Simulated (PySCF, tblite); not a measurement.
# C4H8SeSi2: geometry, infrared bands and NMR shifts

Aim: predict the infrared bands and NMR shifts of C4H8SeSi2 (`C#C[Si@@H]1C[C@@H]([SiH3])[Se]1`).

Programs: tblite 0.8.0 and PySCF 2.14.0, with density-fitted response routines of our own. Each step states its level of theory. These are calculated values for one molecule in the gas phase, unless marked as measured. Atoms are numbered from 0 throughout.

## (1) Starting geometry

15 atoms, charge 0, multiplicity 1; geometry from: force field or distance geometry start.

Bonds of the start (Å): C0–C1 1.22, C1–Si2 1.81, Si2–C3 1.84, C3–C4 1.50, C4–Si5 1.86, C4–Se6 1.97, Se6–Si2 2.29, C0–H7 1.06, Si2–H8 1.45, C3–H9 1.11, C3–H10 1.10, C4–H11 1.10, Si5–H12 1.49, Si5–H13 1.46, Si5–H14 1.45.

## (2) Geometry optimisation with GFN2-xTB

The job: settings as JSON, then the geometry in Å.

```
{"job": {"kind": "relax", "xc": "GFN2-xTB", "basis": "xTB"}, "charge": 0, "multiplicity": 1}
C      3.796600     0.194500     0.078900
C      2.579800     0.272000     0.125900
Si     0.770600     0.339900     0.213700
C     -0.053700    -1.078400    -0.628700
C     -1.280200    -0.227200    -0.800500
Si    -2.034400     0.426500     0.763700
Se    -0.216600     1.179600    -1.669000
H      4.855500     0.157900     0.040400
H      0.216400     0.764200     1.482500
H     -0.254300    -1.976700    -0.008100
H      0.387400    -1.385200    -1.594000
H     -2.023300    -0.647900    -1.500400
H     -1.685700     1.870100     0.904300
H     -3.482000     0.392200     0.618200
H     -1.580500    -0.273600     1.951100
```

Launch:

```console
$ OMP_NUM_THREADS=1 python probes_run.py task.json out
```

This one command runs all jobs of the session in turn.

What it wrote:

```text
step      E/eV     max force
  0    -520.87144    2.931
  1    -521.04273    6.189
  2    -521.16874    3.115
  3    -521.32158    1.270
  4    -521.41404    0.758
  5    -521.53897    1.480
  6    -521.61446    1.124
  7    -521.68515    0.862
  8    -521.74639    0.615
  9    -521.80231    0.857
 10    -521.84584    0.762
 11    -521.87814    0.592
 12    -521.90915    0.670
 13    -521.94148    0.621
 14    -521.96749    0.498
 15    -521.98695    0.388
 16    -522.00415    0.372
 17    -522.02161    0.503
 18    -522.03843    0.475
 19    -522.05180    0.285
 20    -522.06151    0.264
 21    -522.06969    0.311
 22    -522.07808    0.318
 23    -522.08570    0.246
 24    -522.09120    0.148
 25    -522.09459    0.139
 26    -522.09692    0.134
 27    -522.09927    0.137
 28    -522.10231    0.169
 29    -522.10638    0.171
 30    -522.11104    0.176
 31    -522.11500    0.162
 32    -522.11783    0.163
 33    -522.12027    0.152
 34    -522.12350    0.176
 35    -522.12861    0.178
 36    -522.13588    0.190
 37    -522.14376    0.197
 38    -522.15056    0.179
 39    -522.15610    0.192
 40    -522.16208    0.184
 41    -522.17179    0.255
 42    -522.18553    0.568
 43    -522.18799    1.154
 44    -522.19503    1.040
 45    -522.20913    0.300
 46    -522.21403    0.151
 47    -522.21802    0.165
 48    -522.22060    0.187
 49    -522.22357    0.144
 50    -522.22659    0.109
 51    -522.22890    0.086
 52    -522.23037    0.114
 53    -522.23200    0.149
 54    -522.23455    0.156
 55    -522.23719    0.147
 56    -522.23958    0.131
 57    -522.24146    0.093
 58    -522.24278    0.090
 59    -522.24387    0.094
 60    -522.24486    0.092
 61    -522.24566    0.091
 62    -522.24671    0.082
 63    -522.24809    0.106
 64    -522.24886    0.077
 65    -522.24963    0.074
 66    -522.25014    0.061
 67    -522.25077    0.054
 68    -522.25161    0.078
 69    -522.25265    0.097
 70    -522.25394    0.109
 71    -522.25518    0.191
 72    -522.25690    0.127
 73    -522.25841    0.196
 74    -522.26093    0.177
 75    -522.26308    0.139
 76    -522.26360    0.224
 77    -522.26777    0.110
 78    -522.27032    0.097
 79    -522.27389    0.187
 80    -522.27595    0.094
 81    -522.27756    0.180
 82    -522.28007    0.146
 83    -522.28160    0.089
 84    -522.28355    0.086
 85    -522.28505    0.087
 86    -522.28600    0.070
 87    -522.28704    0.078
 88    -522.28799    0.074
 89    -522.28893    0.080
 90    -522.28983    0.089
 91    -522.29102    0.102
 92    -522.29201    0.090
 93    -522.29291    0.055
 94    -522.29370    0.060
 95    -522.29441    0.077
 96    -522.29509    0.076
 97    -522.29579    0.060
 98    -522.29648    0.072
 99    -522.29724    0.058
100    -522.29808    0.072
101    -522.29874    0.071
102    -522.29919    0.057
103    -522.29965    0.047
104    -522.30020    0.081
105    -522.30088    0.088
106    -522.30165    0.102
107    -522.30251    0.063
108    -522.30347    0.073
109    -522.30441    0.084
110    -522.30512    0.078
111    -522.30587    0.137
112    -522.30655    0.129
113    -522.30752    0.059
114    -522.30825    0.075
115    -522.30936    0.071
116    -522.31077    0.087
117    -522.31180    0.089
118    -522.31252    0.078
119    -522.31311    0.067
120    -522.31367    0.085
121    -522.31429    0.071
122    -522.31501    0.100
123    -522.31589    0.097
124    -522.31692    0.123
125    -522.31813    0.113
126    -522.31919    0.101
127    -522.32024    0.064
128    -522.32098    0.063
129    -522.32176    0.095
130    -522.32242    0.052
131    -522.32299    0.178
132    -522.32348    0.104
133    -522.32392    0.037
134    -522.32411    0.049
135    -522.32430    0.053
136    -522.32445    0.040
137    -522.32467    0.034
138    -522.32491    0.038
139    -522.32512    0.032
140    -522.32520    0.024
141    -522.32525    0.027
142    -522.32529    0.011
143    -522.32534    0.011
144    -522.32536    0.010
```

Relaxation path: (not every step is listed)

```csv
step,energy from step 0 (eV),largest force (eV/Å)
0,0.0000,2.9314
1,-0.1713,6.1890
2,-0.2973,3.1155
3,-0.4501,1.2704
4,-0.5426,0.7579
5,-0.6675,1.4796
6,-0.7430,1.1239
7,-0.8137,0.8621
8,-0.8750,0.6152
21,-1.1983,0.3114
34,-1.2521,0.1758
47,-1.3466,0.1646
60,-1.3734,0.0918
73,-1.3870,0.1965
86,-1.4146,0.0704
99,-1.4258,0.0581
112,-1.4351,0.1294
125,-1.4467,0.1133
138,-1.4535,0.0384
139,-1.4537,0.0316
140,-1.4538,0.0239
141,-1.4538,0.0271
142,-1.4538,0.0110
143,-1.4539,0.0110
144,-1.4539,0.0095
```

Distances of close pairs at the start and the end, largest changes first:

```csv
bond,before (Å),after (Å),change (Å)
Si2–C3,1.844,1.907,+0.063
C4–Se6,1.966,2.023,+0.057
C4–Si5,1.855,1.904,+0.048
C1–Si2,1.813,1.849,+0.036
C3–C4,1.503,1.536,+0.033
Si5–H12,1.492,1.463,-0.029
C3–H9,1.110,1.090,-0.020
Si2–Se6,2.286,2.305,+0.019
```

The final coordinates are the input of the step that follows.

## (3) Infrared spectrum with GFN2-xTB

The job: settings as JSON, then the geometry in Å.

```
{"job": {"kind": "ir", "xc": "GFN2-xTB", "basis": "xTB"}, "charge": 0, "multiplicity": 1}
C      3.856604    -0.114692    -1.033973
C      2.900178     0.167998    -0.361470
Si     1.384623     0.628252     0.592327
C      0.003997    -0.686777     0.536702
C     -0.958967     0.001541    -0.441711
Si    -2.787341     0.061523     0.085210
Se    -0.159005     1.852522    -0.603564
H      4.699944    -0.366073    -1.611202
H      1.721904     1.205991     1.892422
H     -0.457519    -0.819379     1.515637
H      0.295796    -1.675539     0.185159
H     -0.860425    -0.426076    -1.442116
H     -2.858631     0.717575     1.390986
H     -3.549473     0.790434    -0.924659
H     -3.236099    -1.329311     0.198339
```

What it wrote:

```text
mode    cm-1     km/mol
  1      23.9      0.16
  2      69.1      0.35
  3     103.4      0.99
  4     116.9      0.04
  5     137.9      0.53
  6     227.7      4.05
  7     250.3      7.70
  8     281.6     12.78
  9     336.0      7.94
 10     361.8     41.88
 11     451.2      1.61
 12     514.4     96.83
 13     546.3    122.20
 14     593.3     91.51
 15     596.0    100.33
 16     645.7     45.40
 17     676.4     49.60
 18     682.0     52.98
 19     750.8    103.37
 20     755.9     71.45
 21     764.4    112.74
 22     771.6    385.74
 23     780.9    364.17
 24     803.5      8.26
 25    1022.2     12.58
 26    1075.4     10.92
 27    1094.5     11.83
 28    1194.7     17.01
 29    1243.8      5.50
 30    1473.3      1.51
 31    2196.8     35.80
 32    2243.4    276.84
 33    2248.2    313.83
 34    2271.5    242.45
 35    2295.9    254.64
 36    2931.5     20.05
 37    2971.9     36.14
 38    2992.8     15.45
 39    3354.2      0.18
```

The strongest bands and the atoms that carry them (share of the mass-weighted mode):

```csv
cm⁻¹,km/mol,atoms
546,122.2,"H13 47 %, H14 14 %"
764,112.7,"H13 39 %, H14 38 %"
772,385.7,"H12 41 %, H13 27 %, H14 12 %"
781,364.2,"H12 46 %, H14 40 %"
2243,276.8,H8 96 %
2248,313.8,H14 96 %
2272,242.4,H12 95 %
2296,254.6,H13 95 %
```

## (4) Nuclear shieldings: PBE0/pcSseg-1

Settings changed since step 3:

```diff
@@ -1,2 +1,2 @@
-{"job": {"kind": "ir", "xc": "GFN2-xTB", "basis": "xTB"}, "charge": 0, "multiplicity": 1}
+{"job": {"kind": "nmr", "xc": "PBE0", "basis": "pcSseg-1"}, "charge": 0, "multiplicity": 1}
 C      3.856604    -0.114692    -1.033973
```

Method: GIAO PBE0/pcSseg-1 NMR shielding, non-relativistic, gas phase.

What it wrote:

```text
coarse grid: 60656 points
cycle   1  E = -3136.6522815157  dE = -3.891e-01  |g| = 7.613e-01  |ddm| = 3.896e+00
cycle   2  E = -3136.6551922908  dE = -2.911e-03  |g| = 5.328e-01  |ddm| = 9.817e-01
cycle   3  E = -3136.6998606661  dE = -4.467e-02  |g| = 1.719e-01  |ddm| = 5.807e-01
cycle   4  E = -3136.7059951582  dE = -6.134e-03  |g| = 7.776e-02  |ddm| = 2.027e-01
cycle   5  E = -3136.7075282783  dE = -1.533e-03  |g| = 2.154e-02  |ddm| = 7.448e-02
cycle   6  E = -3136.7076343801  dE = -1.061e-04  |g| = 7.263e-03  |ddm| = 2.142e-02
cycle   7  E = -3136.7076479851  dE = -1.360e-05  |g| = 1.185e-03  |ddm| = 7.003e-03
cycle   8  E = -3136.7076482436  dE = -2.586e-07  |g| = 2.322e-04  |ddm| = 1.321e-03
final grid: 124736 points
cycle   9  E = -3136.7076590041  dE = -2.599e-08  |g| = 3.191e-04  |ddm| = 1.563e-03
cycle  10  E = -3136.7076589459  dE =  5.813e-08  |g| = 5.775e-04  |ddm| = 7.101e-04
cycle  11  E = -3136.7076590275  dE = -8.160e-08  |g| = 1.024e-04  |ddm| = 4.398e-04
cycle  12  E = -3136.7076590302  dE = -2.643e-09  |g| = 1.114e-05  |ddm| = 8.646e-05
cycle  13  E = -3136.7076590302  dE = -1.819e-11  |g| = 5.271e-06  |ddm| = 1.776e-05
converged SCF energy = -3136.7076590302

GIAO shielding tensors (ppm)
atom      isotropic    diamagn.    paramagn.     s11        s22        s33       span
  0 C       79.218     259.864    -180.645      1.121      3.953    232.580    231.459
  1 C       96.814     258.956    -162.142     -2.239      1.830    290.850    293.090
  2 Si     382.784     878.266    -495.482    332.717    384.225    431.412     98.694
  3 C      161.634     252.739     -91.105    127.588    167.004    190.311     62.723
  4 C      162.140     252.088     -89.948    130.021    164.734    191.665     61.644
  5 Si     405.794     879.611    -473.817    363.155    389.721    464.506    101.351
  6 Se    1690.674    3003.014   -1312.339   1194.500   1505.793   2371.731   1177.231
  7 H       29.259      32.486      -3.227     24.489     24.690     38.597     14.108
  8 H       26.030      26.804      -0.774     21.195     25.156     31.739     10.543
  9 H       29.475      31.674      -2.200     25.057     29.036     34.331      9.274
 10 H       29.481      31.519      -2.038     25.316     26.775     36.351     11.034
 11 H       27.726      32.536      -4.810     23.951     26.140     33.087      9.136
 12 H       27.684      28.952      -1.269     24.403     27.026     31.623      7.219
 13 H       27.780      28.787      -1.007     23.846     25.754     33.738      9.892
 14 H       27.612      28.672      -1.060     23.744     25.339     33.752     10.009
```

Run time: 64 s. Hardware: 1 thread of Arm Neoverse N1, shared host; peak memory 1 GiB.

The references, computed at this level on geometries of the same kind, shield at (ppm): 1H TMS 31.72, 13C TMS 186.9, 29Si TMS 349.2, 77Se Me2Se 1758. Their shielding less the atom's gives the shift. The references are single molecules in the gas phase. Atoms listed in one row are averaged.

```csv
atoms,environment,σ (ppm),δ (ppm)
C0,terminal alkyne carbon,79.2,107.7
C1,alkyne carbon,96.8,90.1
C3,sp3 CH2 bonded to Si,161.6,25.3
C4,sp3 CH bonded to Se and Si,162.1,24.8
H8,"hydrogen on a silicon bonded to 2 C, Se, in a 4-membered ring",26.03,5.69
"H12, H13, H14",hydrogen on a silicon bonded to C,27.69,4.03
H11,hydrogen on an sp3 CH bonded to Se and Si,27.73,3.99
H7,hydrogen on a terminal alkyne carbon,29.26,2.46
H9,hydrogen on an sp3 CH2 bonded to Si,29.47,2.24
H10,hydrogen on an sp3 CH2 bonded to Si,29.48,2.24
Si2,"silicon bonded to 2 C, Se, H, in a 4-membered ring",382.8,-33.6
Si5,"silicon bonded to C, 3 H",405.8,-56.6
Se6,"selenium bonded to C, Si, in a 4-membered ring",1691,68
```

Charges from the same density, by scheme (e):

```csv
atoms,Mulliken,IAO,Hirshfeld,ESP fit
C0,-0.18,-0.17,-0.07,-0.34
C1,-0.18,-0.34,-0.16,-0.18
Si2,0.91,0.82,0.35,0.66
C3,-0.48,-0.53,-0.16,-0.73
C4,-0.54,-0.45,-0.12,-0.19
Si5,0.56,0.60,0.30,0.34
Se6,-0.37,-0.15,-0.07,-0.24
```

Mayer bond orders: C0–C1 2.53, C1–Si2 0.92, Si2–C3 0.90, C3–C4 0.97, C4–Si5 0.84, C4–Se6 1.00, Se6–Si2 0.94.

Ring of atoms Si2, C3, C4, Se6: NICS(0) -0.6, NICS(1) 0.2, NICS(1)zz 10.6 ppm (means of both faces).

In rings of three or four atoms NICS is ruled by the nearby σ bonds, so it says little on aromaticity.

## (5) Results

| quantity | value |
| --- | --- |
| strongest single infrared mode (GFN2-xTB) | 772 cm⁻¹, 386 km/mol |
| zero-point energy (GFN2-xTB) | 59.8 kcal/mol |
| 13C shifts against TMS (PBE0/pcSseg-1) | 107.7, 90.1, 25.3, 24.8 ppm |
| 1H shifts against TMS (PBE0/pcSseg-1, means over atoms taken as alike) | 5.69, 4.03, 3.99, 2.46, 2.24, 2.24 ppm |
| 29Si shifts against TMS (PBE0/pcSseg-1) | -33.6, -56.6 ppm |
| 77Se shifts against Me2Se (PBE0/pcSseg-1) | 68 ppm |

What this shows: Relaxing lowered the energy by 1.454 eV in 144 steps; the close pair that moved most is Si2–C3, from 1.844 to 1.907 Å. All 39 modes are real, so the xTB geometry is a minimum. The strongest single mode, at 772 cm⁻¹, is carried by H12, H13, H14. Unscaled tight-binding wavenumbers are off by several per cent, some by more. Its intensities can rank the bands wrongly. At PBE0/pcSseg-1: Shielding is most anisotropic at Se6 (span 1177 ppm, paramagnetic term -1312 ppm). Spin-orbit coupling is left out, which matters for shieldings and couplings at and beside the heavy atoms.
